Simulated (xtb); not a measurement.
**CrN2H4O2 (CrO2(NH2)2) at GFN2-xTB**

Wanted: a structure relaxation of CrN2H4O2 (CrO2(NH2)2). 

Program for the calculation: xtb 6.7.1.

3 further runs of the same task are left out: 3 set aside as unsound or not needed.

## Step 1: The structure to begin with

The species is CrN2H4O2 (9 atoms), meant as a singlet with charge 0. As SMILES, `[NH2][Cr]([NH2])(=[O])=[O]`. All atoms were displaced at random from a relaxed shape. The run starts from this shape.

Bond lengths: Cr1–O2 1.509 Å, Cr1–O3 1.577 Å, Cr1–N4 1.816 Å, Cr1–N7 1.877 Å, N4–H5 1.041 Å, N4–H6 1.027 Å, N7–H8 0.949 Å, N7–H9 1.102 Å. Some angles: O2–Cr1–O3 125.1°, O2–Cr1–N4 106.9°, O2–Cr1–N7 107.4°, O3–Cr1–N4 109.4°, O3–Cr1–N7 101.0°, N4–Cr1–N7 105.5°, Cr1–N4–H5 123.3°, Cr1–N4–H6 120.4°, Cr1–N7–H8 127.1°, Cr1–N7–H9 122.2°.

## Step 2: A geometry optimisation at GFN2-xTB

Input file start.xyz:

```xyz
9

Cr     0.60213     0.04963     0.41342
O      0.39200     0.06990     1.90790
O      2.00354    -0.05040    -0.30310
N     -0.32367     1.45496    -0.26852
H     -1.10075     1.92638     0.23802
H      0.02214     1.95196    -1.09759
N     -0.25039    -1.48321    -0.25390
H     -0.04518    -1.94975    -1.05411
H     -1.02057    -2.02313     0.32041
```

Launch:

```
xtb start.xyz -u 0 --gfn2 -o lax > xtb.out
```

The program printed:

```text
* xtb version 6.7.1
   ID    Z sym.   atoms
    1   24 Cr     1
    2    8 O      2, 3
    3    7 N      4, 7
    4    1 H      5, 6, 8, 9

           -------------------------------------------------
          |                Calculation Setup                |
           -------------------------------------------------

          program call               : xtb start.xyz -u 0 --gfn2 -o lax
          coordinate file            : start.xyz
          omp threads                :                     1

           -------------------------------------------------
          |                 G F N 2 - x T B                 |
           -------------------------------------------------

      * Hamiltonian:
        H0-scaling (s, p, d)           1.850000    2.230000    2.230000
        zeta-weighting                 0.500000
      * Dispersion:
        s8                             2.700000
        a1                             0.520000
        a2                             5.000000
        s9                             5.000000
      * Repulsion:
        kExp                           1.500000    1.000000
        rExp                           1.000000
      * Coulomb:
        alpha                          2.000000
        third order                    shell-resolved
        anisotropic                    true
        a3                             3.000000
        a5                             4.000000
        cn-shift                       1.200000
        cn-exp                         4.000000
        max-rad                        5.000000

          ...................................................
          :                      SETUP                      :
          :.................................................:
          :  # basis functions                  30          :
          :  # atomic orbitals                  29          :
          :  # shells                           15          :
          :  # electrons                        32          :
          :  max. iterations                   250          :
          :  Hamiltonian                  GFN2-xTB          :
          :  restarted?                      false          :
          :  GBSA solvation                  false          :
          :  PC potential                    false          :
          :  electronic temp.          300.0000000     K    :
          :  accuracy                    1.0000000          :
          :  -> integral cutoff          0.2500000E+02      :
          :  -> integral neglect         0.1000000E-07      :
          :  -> SCF convergence          0.1000000E-05 Eh   :
          :  -> wf. convergence          0.1000000E-03 e    :
          :  Broyden damping             0.4000000          :
          :  net charge                          0          :
          :  unpaired electrons                  0          :
          ...................................................

 iter      E             dE          RMSdq      gap      omega  full diag
   1    -10.9794415 -0.109794E+02  0.243E+01    0.48       0.0  T
   2    -12.0728904 -0.109345E+01  0.256E+01    4.60       1.0  T
   3    -15.6689489 -0.359606E+01  0.194E+01    4.89       1.0  T
[... 18 lines of this table left out ...]
  22    -18.1487396 -0.661067E-08  0.441E-04    2.63      75.7  T

   *** convergence criteria satisfied after 22 iterations ***

         #    Occupation            Energy/Eh            Energy/eV
      -------------------------------------------------------------
         1        2.0000           -0.6978909             -18.9906
       ...           ...                  ...                  ...
        10        2.0000           -0.4798636             -13.0578
        11        2.0000           -0.4717048             -12.8357
        12        2.0000           -0.4646524             -12.6438
[... 8 lines of this table left out ...]
        21                         -0.1800948              -4.9006
       ...                                ...                  ...
        29                          0.8743244              23.7916
      -------------------------------------------------------------
                  HL-Gap            0.0967566 Eh            2.6329 eV
             Fermi-level           -0.3680162 Eh          -10.0142 eV

 SCC (total)                   0 d,  0 h,  0 min,  0.006 sec
 SCC setup                      ...        0 min,  0.000 sec (  1.266%)
 Dispersion                     ...        0 min,  0.000 sec (  0.593%)
 classical contributions        ...        0 min,  0.000 sec (  0.362%)
 integral evaluation            ...        0 min,  0.001 sec ( 13.832%)
 iterations                     ...        0 min,  0.004 sec ( 57.184%)
 molecular gradient             ...        0 min,  0.002 sec ( 25.304%)
 printout                       ...        0 min,  0.000 sec (  1.249%)

[... 3 lines left out ...]
         :: total energy             -18.003648641229 Eh    ::
[... 39 lines left out ...]
          :   energy convergence         0.2000000E-04 Eh   :
          :   grad. convergence          0.2500000E-02 Eh/α :
[... 26 lines left out ...]
 * total energy  :   -18.0036486 Eh     change       -0.1926601E-08 Eh
[... 16 lines left out ...]
 * total energy  :   -18.0151766 Eh     change       -0.1152793E-01 Eh
[... 16 lines left out ...]
 * total energy  :   -18.0170648 Eh     change       -0.1888274E-02 Eh
[... 16 lines left out ...]
 * total energy  :   -18.0172495 Eh     change       -0.1846900E-03 Eh
[... 16 lines left out ...]
 * total energy  :   -18.0172773 Eh     change       -0.2775079E-04 Eh
[... 16 lines left out ...]
 * total energy  :   -18.0172822 Eh     change       -0.4953118E-05 Eh
[... 4 lines left out ...]
   *** GEOMETRY OPTIMIZATION CONVERGED AFTER 6 ITERATIONS ***
[... 2 lines left out ...]
 total energy gain   :        -0.0136336 Eh       -8.5552 kcal/mol
[... 15 lines left out ...]
 final structure:
[... 30 lines left out ...]
          |                Final Singlepoint                |
[... 18 lines left out ...]
          :  -> SCF convergence          0.1000000E-05 Eh   :
          :  -> wf. convergence          0.1000000E-03 e    :
[... 10 lines left out ...]
   *** convergence criteria satisfied after 3 iterations ***
[... 16 lines left out ...]
 SCC (total)                   0 d,  0 h,  0 min,  0.003 sec
 SCC setup                      ...        0 min,  0.000 sec (  1.816%)
 Dispersion                     ...        0 min,  0.000 sec (  0.603%)
 classical contributions        ...        0 min,  0.000 sec (  0.273%)
 integral evaluation            ...        0 min,  0.001 sec ( 22.861%)
 iterations                     ...        0 min,  0.001 sec ( 26.254%)
 molecular gradient             ...        0 min,  0.002 sec ( 45.282%)
 printout                       ...        0 min,  0.000 sec (  2.531%)

         :::::::::::::::::::::::::::::::::::::::::::::::::::::
         ::                     SUMMARY                     ::
         :::::::::::::::::::::::::::::::::::::::::::::::::::::
         :: total energy             -18.017282243830 Eh    ::
         :: gradient norm              0.000968726794 Eh/a0 ::
         :: HOMO-LUMO gap              2.869397597219 eV    ::
         ::.................................................::
         :: SCC energy               -18.163297762198 Eh    ::
         :: -> isotropic ES            0.103302547233 Eh    ::
         :: -> anisotropic ES          0.006684237893 Eh    ::
         :: -> anisotropic XC          0.002111901742 Eh    ::
         :: -> dispersion             -0.004705183229 Eh    ::
         :: repulsion energy           0.146015518368 Eh    ::
         :: add. restraining           0.000000000000 Eh    ::
         :: total charge               0.000000000000 e     ::
         :::::::::::::::::::::::::::::::::::::::::::::::::::::

           -------------------------------------------------
          |                Property Printout                |
           -------------------------------------------------

    * Orbital Energies and Occupations

         #    Occupation            Energy/Eh            Energy/eV
      -------------------------------------------------------------
         1        2.0000           -0.6973708             -18.9764
       ...           ...                  ...                  ...
         4        2.0000           -0.6365546             -17.3215
         5        2.0000           -0.5470677             -14.8865
         6        2.0000           -0.5429766             -14.7751
[... 20 lines of this table left out ...]
        27                          0.7602476              20.6874
       ...                                ...                  ...
        29                          0.8987517              24.4563
      -------------------------------------------------------------
                  HL-Gap            0.1054484 Eh            2.8694 eV
             Fermi-level           -0.3659080 Eh           -9.9569 eV

     #   Z          covCN         q      C6AA      α(0)
     1  24 Cr       3.060     0.690   152.663    31.964
     2   8 O        0.742    -0.412    21.977     6.282
     3   8 O        0.742    -0.412    21.976     6.282
[... 5 lines of this table left out ...]
     9   1 H        0.860     0.205     1.080     1.628

 Mol. C6AA /au·bohr⁶  :       1264.547433
 Mol. C8AA /au·bohr⁸  :      47710.346663
 Mol. α(0) /au        :         67.003292

Wiberg/Mayer (AO) data.
largest (>0.10) Wiberg bond orders for each atom

 ---------------------------------------------------------------------------
     #   Z sym  total        # sym  WBO       # sym  WBO       # sym  WBO
 ---------------------------------------------------------------------------
     1  24 Cr   7.071 --     3 O    2.151     2 O    2.151     7 N    1.306
                             4 N    1.306
     2   8 O    2.409 --     1 Cr   2.151     3 O    0.129
     3   8 O    2.409 --     1 Cr   2.151     2 O    0.129
     4   7 N    3.391 --     1 Cr   1.306     5 H    0.913     6 H    0.913
                             7 N    0.142
     5   1 H    0.958 --     4 N    0.913
     6   1 H    0.958 --     4 N    0.913
     7   7 N    3.392 --     1 Cr   1.306     9 H    0.913     8 H    0.913
                             4 N    0.142
     8   1 H    0.958 --     7 N    0.913
     9   1 H    0.958 --     7 N    0.913
 ---------------------------------------------------------------------------

Topologies differ in total number of bonds
Writing topology from bond orders to xtbtopo.mol

molecular dipole:
                 x           y           z       tot (Debye)
 q only:       -1.503      -0.029      -1.088
   full:       -1.719      -0.033      -1.246       5.397
molecular quadrupole (traceless):
                xx          xy          yy          xz          yz          zz
 q only:       -5.107      -0.069       9.818      -0.189      -0.233      -4.711
  q+dip:       -6.081      -0.085      11.145      -1.079      -0.275      -5.064
   full:       -6.208      -0.087      11.491      -0.949      -0.282      -5.283

           -------------------------------------------------
          |                Geometry Summary                 |
           -------------------------------------------------

      molecular mass/u    :      116.0401110
   center of mass at/Å    :        0.5029623       0.0027069       0.3306256
  moments of inertia/u·Å² :        0.1182825E+03   0.1308395E+03   0.1377244E+03
rotational constants/cm⁻¹ :        0.1425201E+00   0.1288421E+00   0.1224012E+00

 * 8 selected distances

     #   Z          #   Z                                           value/Å
     1  24 Cr       2   8 O                                       1.5458474
     1  24 Cr       3   8 O                                       1.5452039
     1  24 Cr       4   7 N                                       1.8161051 (max)
     4   7 N        5   1 H                                       1.0164913
     4   7 N        6   1 H                                       1.0163289
     1  24 Cr       7   7 N                                       1.8153937
     7   7 N        8   1 H                                       1.0161940 (min)
     7   7 N        9   1 H                                       1.0165534

 * 3 distinct bonds (by element types)

   Z      Z             #   av. dist./Å        max./Å        min./Å
   1 H    7 N           4     1.0163919     1.0165534     1.0161940
   7 N   24 Cr          2     1.8157494     1.8161051     1.8153937
   8 O   24 Cr          2     1.5455256     1.5458474     1.5452039

optimized geometry written to: xtbopt.xyz

           -------------------------------------------------
          | TOTAL ENERGY              -18.017282243830 Eh   |
          | GRADIENT NORM               0.000968726794 Eh/α |
          | HOMO-LUMO GAP               2.869397597219 eV   |
           -------------------------------------------------

------------------------------------------------------------------------
------------------------------------------------------------------------
 total:
 * wall-time:     0 d,  0 h,  0 min,  0.042 sec
 *  cpu-time:     0 d,  0 h,  0 min,  0.042 sec
 * ratio c/w:     1.000 speedup
 SCF:
 * wall-time:     0 d,  0 h,  0 min,  0.006 sec
 *  cpu-time:     0 d,  0 h,  0 min,  0.006 sec
 * ratio c/w:     1.000 speedup
 ANC optimizer:
 * wall-time:     0 d,  0 h,  0 min,  0.028 sec
 *  cpu-time:     0 d,  0 h,  0 min,  0.028 sec
 * ratio c/w:     1.000 speedup
```

Standard error:

```text
normal termination of xtb
```

It took 0.062 s on 1 thread of Intel Xeon 6975P-C (Granite Rapids), shared host.

The path in brief:

```tsv
step	energy from the first frame kept (eV)
0	0.0000
1	-0.3137
2	-0.3651
3	-0.3701
4	-0.3709
5	-0.3710
```

After the run. Bond lengths: Cr1–O2 1.546 Å, Cr1–O3 1.545 Å, Cr1–N4 1.816 Å, Cr1–N7 1.815 Å, N4–H5 1.016 Å, N4–H6 1.016 Å, N7–H8 1.016 Å, N7–H9 1.017 Å. Some angles: O2–Cr1–O3 124.4°, O2–Cr1–N4 106.3°, O2–Cr1–N7 106.0°, O3–Cr1–N4 105.9°, O3–Cr1–N7 106.3°, N4–Cr1–N7 106.8°, Cr1–N4–H5 125.4°, Cr1–N4–H6 125.2°, Cr1–N7–H8 125.2°, Cr1–N7–H9 125.4°.

## Step 3: Results

At GFN2-xTB:

```
                      quantity          value
       total energy at the end   -18.01728 Eh
                 dipole moment         5.40 D
                   HOMO energy      -11.39 eV
                   LUMO energy       -8.52 eV
                 HOMO–LUMO gap        2.87 eV
             dispersion energy  -12.35 kJ/mol
mean polarisability (D4 model)     67.0 bohr³
```

In words: At the final geometry: Bond lengths: Cr1–O2 1.546 Å, Cr1–O3 1.545 Å, Cr1–N4 1.816 Å, Cr1–N7 1.815 Å, N4–H5 1.016 Å, N4–H6 1.016 Å, N7–H8 1.016 Å, N7–H9 1.017 Å. Some angles: O2–Cr1–O3 124.4°, O2–Cr1–N4 106.3°, O2–Cr1–N7 106.0°, O3–Cr1–N4 105.9°, O3–Cr1–N7 106.3°, N4–Cr1–N7 106.8°, Cr1–N4–H5 125.4°, Cr1–N4–H6 125.2°, Cr1–N7–H8 125.2°, Cr1–N7–H9 125.4°. The optimisation took 6 steps and changed the energy by -0.371 eV.
